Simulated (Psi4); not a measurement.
# WCl6 (SMILES Cl[W](Cl)(Cl)(Cl)(Cl)Cl) at DSD-PBEP86/def2-SVP (core potential, density fitting for correlation)

What is the vertical ionisation energy of WCl6 at DSD-PBEP86/def2-SVP (core potential, density fitting for correlation)? 

Program for the calculation: Psi4 1.11.

4 further runs of the same task are left out: 4 that didn't finish.

**1. The system as given**

WCl6 has 7 atoms, charge 0, and is taken as a singlet. As SMILES, `Cl[W](Cl)(Cl)(Cl)(Cl)Cl`. The shape is that of a PBE0-D4/def2-TZVP optimisation.

Bond lengths: Cl1–W2 2.287 Å, W2–Cl3 2.287 Å, W2–Cl4 2.287 Å, W2–Cl5 2.287 Å, W2–Cl6 2.287 Å, W2–Cl7 2.287 Å. Some angles: Cl1–W2–Cl3 90.0°, Cl1–W2–Cl4 90.0°, Cl1–W2–Cl5 180.0°, Cl1–W2–Cl6 90.0°, Cl1–W2–Cl7 90.0°, Cl3–W2–Cl4 180.0°, Cl3–W2–Cl5 90.0°, Cl3–W2–Cl6 90.0°, Cl3–W2–Cl7 90.0°, Cl4–W2–Cl5 90.0°.

**2. A single-point energy at DSD-PBEP86/def2-SVP (core potential, density fitting for correlation)**

input.json

```json
{
  "schema_name": "qcschema_input",
  "schema_version": 1,
  "molecule": {
    "schema_name": "qcschema_molecule",
    "schema_version": 2,
    "symbols": ["Cl", "W", "Cl", "Cl", "Cl", "Cl", "Cl"],
    "geometry": [-2.48402609, -2.77778402, 2.19019258, 0.0, 0.0, 0.0, 2.1030951, 0.99210622, 3.64363763, -2.10315179, -0.99210622, -3.64359984, 2.48406389, 2.77774623, -2.19023037, -2.8441701, 3.15965987, 0.78142065, 2.84420789, -3.15962208, -0.78143955],
    "molecular_charge": 0,
    "molecular_multiplicity": 1,
    "fix_symmetry": "c1",
    "fix_com": true,
    "fix_orientation": true
  },
  "driver": "energy",
  "model": {
    "method": "dsd-pbep86",
    "basis": "def2-SVP"
  },
  "keywords": {
    "reference": "rks",
    "puream": true,
    "e_convergence": 1e-09,
    "d_convergence": 1e-08,
    "scf_type": "pk",
    "dft_radial_points": 99,
    "dft_spherical_points": 590,
    "num_frozen_docc": 30
  }
}
```

The run is started by

```
$ psi4 --qcschema input.json -n 1 --memory 2200MB
```

stdout:

```text
[...]
    !!!  WARNING: ECP capability is in beta. Please check occupations closely.  !!!
[...]
  Running in c1 symmetry.
[...]
  Nuclear repulsion =  997.990865284864071
[...]
  Multiplicity = 1
[...]
  Nalpha       = 58
  Nbeta        = 58
[...]
    Number of basis functions: 140
[...]
   @RKS iter   1: -2824.15811264090553    7.37079e-02   7.06567e-03 ADIIS/DIIS
[...]
   @RKS iter  13: -2824.71688594752322   -1.04592e-11   7.16878e-09 DIIS
[...]
    Orbital Energies [Eh]
    ---------------------
    Doubly Occupied:
       1A   -103.683970     2A   -103.683959     3A   -103.683958
       4A   -103.683891     5A   -103.683891     6A   -103.683890
       7A    -10.221267     8A    -10.221266     9A    -10.221256
      10A    -10.221256    11A    -10.221256    12A    -10.221254
      13A     -7.791800    14A     -7.791799    15A     -7.791779
      16A     -7.791779    17A     -7.791778    18A     -7.791760
      19A     -7.789051    20A     -7.789050    21A     -7.789049
      22A     -7.789047    23A     -7.789046    24A     -7.789046
      25A     -7.789044    26A     -7.789044    27A     -7.789043
      28A     -7.789035    29A     -7.789034    30A     -7.789034
      31A     -3.533456    32A     -2.058495    33A     -2.058495
      34A     -2.058495    35A     -1.068327    36A     -1.036004
[...]
  @RKS Final Energy: -2824.71688594752322
   => Energetics <=
    Nuclear Repulsion Energy =            997.9908652848640713
    One-Electron Energy =               -5912.9154371686472587
    Two-Electron Energy =                2140.4678494682680139
    DFT Exchange-Correlation Energy =     -50.2601635320082281
    Empirical Dispersion Energy =           0.0000000000000000
    VV10 Nonlocal Energy =                  0.0000000000000000
    Total Energy =                      -2824.7168859475232239
[...]
 Multipole Moments:
 ------------------------------------------------------------------------------------
     Multipole            Electronic (a.u.)      Nuclear  (a.u.)        Total (a.u.)
 ------------------------------------------------------------------------------------
 L = 1.  Multiply by 2.5417464519 to convert [e a0] to [Debye]
 Dipole X            :         -0.0003423            0.0003213           -0.0000210
 Dipole Y            :         -0.0000150            0.0000000           -0.0000150
 Dipole Z            :          0.0003330           -0.0003213            0.0000117
 Magnitude           :                                                    0.0000283
[...]
```

The result, in JSON:

```text
{
 "driver": "energy",
 "model": {
  "method": "dsd-pbep86",
  "basis": "def2-SVP"
 },
 "success": true,
 "return_result": -2825.367247362222,
 "properties": {
  "calcinfo_nbasis": 140,
  "calcinfo_nmo": 140,
  "calcinfo_nalpha": 58,
  "calcinfo_nbeta": 58,
  "calcinfo_natom": 7,
  "nuclear_repulsion_energy": 997.9908652848641,
  "return_energy": -2825.367247362222,
  "scf_one_electron_energy": -5912.915437168647,
  "scf_two_electron_energy": 2140.467849468268,
  "scf_xc_energy": -50.26016353200823,
  "scf_dipole_moment": [-2.1029176057396626e-05, -1.4977262769111377e-05, 1.167230758225557e-05],
  "scf_total_energy": -2824.716885947523,
  "scf_iterations": 13
 }
}
```

Run time: 37 s. Hardware: 1 thread of Intel Xeon Platinum 8259CL at 2.50GHz (Skylake/Cascade Lake), shared host; peak memory 1.1 GiB.

**3. The doublet cation**

job.inp

```
memory 2.2 GB

molecule molecule1 {
  1 2
  Cl
  W 1 r2
  Cl 2 r3 1 a3
  Cl 2 r4 1 a4 3 d4
  Cl 2 r5 4 a5 1 d5
  Cl 2 r6 4 a6 5 d6
  Cl 2 r7 4 a7 5 d7

  r2 = 2.287332
  r3 = 2.28733
  a3 = 89.99918
  r4 = 2.287328
  a4 = 90.00014
  d4 = -179.99941
  r5 = 2.287341
  a5 = 89.99957
  d5 = 179.99921
  r6 = 2.28733
  a6 = 90.00055
  d6 = 89.99957
  r7 = 2.28733
  a7 = 89.99959
  d7 = -89.9997
  units angstrom
  symmetry c1
  no_reorient
  no_com
}

set globals {
  basis                def2-SVP
  reference            uks
  puream               true
  e_convergence        1e-09
  d_convergence        1e-08
  scf_type             pk
  dft_radial_points    99
  dft_spherical_points 590
  num_frozen_docc      30
  maxiter              100
}

e_tot, wfn = energy('dsd-pbep86', return_wfn=True)
print_variables()
```

The run is started by

```
$ psi4 job.inp job.out -n 1
```

job.out:

```text
[...]
    !!!  WARNING: ECP capability is in beta. Please check occupations closely.  !!!
[...]
  Running in c1 symmetry.
[...]
  Nuclear repulsion =  997.990851375990360
[...]
  Multiplicity = 2
[...]
  Nalpha       = 58
  Nbeta        = 57
[...]
    Number of basis functions: 140
[...]
   @UKS iter   1: -2823.68674064542984    5.45175e-01   7.20484e-03 ADIIS/DIIS
[...]
   @UKS iter  29: -2824.29025085315789   -5.04770e-11   9.18580e-09 DIIS
[...]
   @S^2 Observed:                8.055549756E-01
[...]
    Orbital Energies [Eh]
    ---------------------
    Alpha Occupied:
       1A   -103.903290     2A   -103.903282     3A   -103.903215
       4A   -103.903214     5A   -103.862593     6A   -103.862521
       7A    -10.438800     8A    -10.438792     9A    -10.438789
      10A    -10.438788    11A    -10.398900    12A    -10.398893
      13A     -8.013295    14A     -8.013289    15A     -8.013285
      16A     -8.013285    17A     -8.007540    18A     -8.007520
      19A     -8.007519    20A     -8.007514    21A     -8.004514
      22A     -8.004514    23A     -8.004512    24A     -8.004502
      25A     -7.969115    26A     -7.969107    27A     -7.966609
      28A     -7.966608    29A     -7.966602    30A     -7.966602
      31A     -3.708171    32A     -2.233794    33A     -2.232490
      34A     -2.232490    35A     -1.275263    36A     -1.250378
[...]
  @UKS Final Energy: -2824.29025085315789
   => Energetics <=
    Nuclear Repulsion Energy =            997.9908513759903599
    One-Electron Energy =               -5890.1922880120564514
    Two-Electron Energy =                2118.0508484330507599
    DFT Exchange-Correlation Energy =     -50.1396626501422276
    Empirical Dispersion Energy =           0.0000000000000000
    VV10 Nonlocal Energy =                  0.0000000000000000
    Total Energy =                      -2824.2902508531578860
[...]
 Multipole Moments:
 ------------------------------------------------------------------------------------
     Multipole            Electronic (a.u.)      Nuclear  (a.u.)        Total (a.u.)
 ------------------------------------------------------------------------------------
 L = 1.  Multiply by 2.5417464519 to convert [e a0] to [Debye]
 Dipole X            :         -0.0001040            0.0001011           -0.0000029
 Dipole Y            :         -0.0000378            0.0000505            0.0000127
 Dipole Z            :         -0.0001679            0.0001392           -0.0000287
 Magnitude           :                                                    0.0000316
[...]
```

It took 92 s on 1 thread of Intel Xeon Platinum 8259CL at 2.50GHz (Skylake/Cascade Lake), shared host; peak memory 1.1 GiB.

**4. Results**

Level: DSD-PBEP86/def2-SVP (core potential, density fitting for correlation), 30 core orbitals frozen.

| quantity | value |
| --- | --- |
| singlet WCl6: total energy | -2825.36725 Eh |
| singlet WCl6: HOMO energy (SCF part's orbitals) | -11.36 eV |
| singlet WCl6: LUMO energy (SCF part's orbitals) | -3.84 eV |
| singlet WCl6: HOMO–LUMO gap (SCF part's orbitals) | 7.52 eV |
| doublet cation: total energy | -2824.96398 Eh |
| doublet cation: HOMO energy (SCF part's orbitals) (highest over α and β) | -15.62 eV |
| doublet cation: LUMO energy (SCF part's orbitals) (lowest over α and β) | -11.86 eV |
| doublet cation: ⟨S²⟩ | 0.806 |
| vertical ionisation energy (to the doublet cation) | 10.974 eV |

What this shows: Removing an electron at fixed nuclei costs 10.97 eV (253 kcal/mol). −ε(HOMO) before ionisation, 11.36 eV, is 0.39 eV above this ionisation energy.
